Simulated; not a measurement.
What does this script print? It uses an electronic-structure code, Python API.

`run_ip.py`:
```python
import dft as az


def single_point(molecule, charge=0, unpaired=0):
    calc = (
        molecule.calculation()
        .basis(gaussian="def2-SVPD")
        .functional("r2scan")
    )
    if charge:
        calc = calc.charge(charge)
    if unpaired:
        calc = calc.spin("collinear", total=unpaired)
    report = calc.run().report
    if report["published_state_doubts"]:
        print("  doubts:", report["published_state_doubts"])
    return report["free_energy_ev"]

GEOMETRY = """
C     0.38230    1.21330   -0.82650
C     0.15690    0.29410   -0.13290
C    -0.07850   -0.84580    0.69490
Se   -1.56710   -1.76180    0.20020
H     0.48800    2.09510   -1.47610
H     0.66050   -1.05890    1.49410
"""

mol = az.Crystal.molecule()
for line in GEOMETRY.strip().splitlines():
    symbol, *xyz = line.split()
    mol = mol.atom(symbol, [float(v) for v in xyz])

parent = single_point(mol, 0, 0)
cation = single_point(mol, 1, 1)
print(f"E(N)   = {parent:.5f} eV")
print(f"E(N-1) = {cation:.5f} eV  (1 unpaired)")
print(f"vertical ionisation energy {cation - parent:.3f} eV")
anion = single_point(mol, -1, 1)
print(f"E(N+1) = {anion:.5f} eV  (1 unpaired)")
print(f"vertical electron affinity {parent - anion:.3f} eV" + ("" if anion < parent else " (unbound in this basis)"))
print(f"fundamental gap IP - EA = {cation + anion - 2 * parent:.3f} eV")
```

`python run_ip.py` gives:
```text
E(N)   = -68477.64295 eV
E(N-1) = -68469.08565 eV  (1 unpaired)
vertical ionisation energy 8.557 eV
E(N+1) = -68479.12962 eV  (1 unpaired)
vertical electron affinity 1.487 eV
fundamental gap IP - EA = 7.071 eV
```

At this unrelaxed geometry removing an electron costs 8.56 eV and adding one releases 1.49 eV.

Total energies depend on the basis set; only differences at equal settings carry meaning. The geometry is a force-field or estimated start, not a minimum of this method, and the basis set is short of its limit. All parts are taken at fixed geometry, without zero-point energy. At an unrelaxed start these energies can be a whole eV from those at the minimum, and a small affinity can change sign. Finished in 20 s on 1 thread of Intel(R) Xeon(R) Processor @ 2.30GHz, on a shared host, peak memory 0.31 GiB.
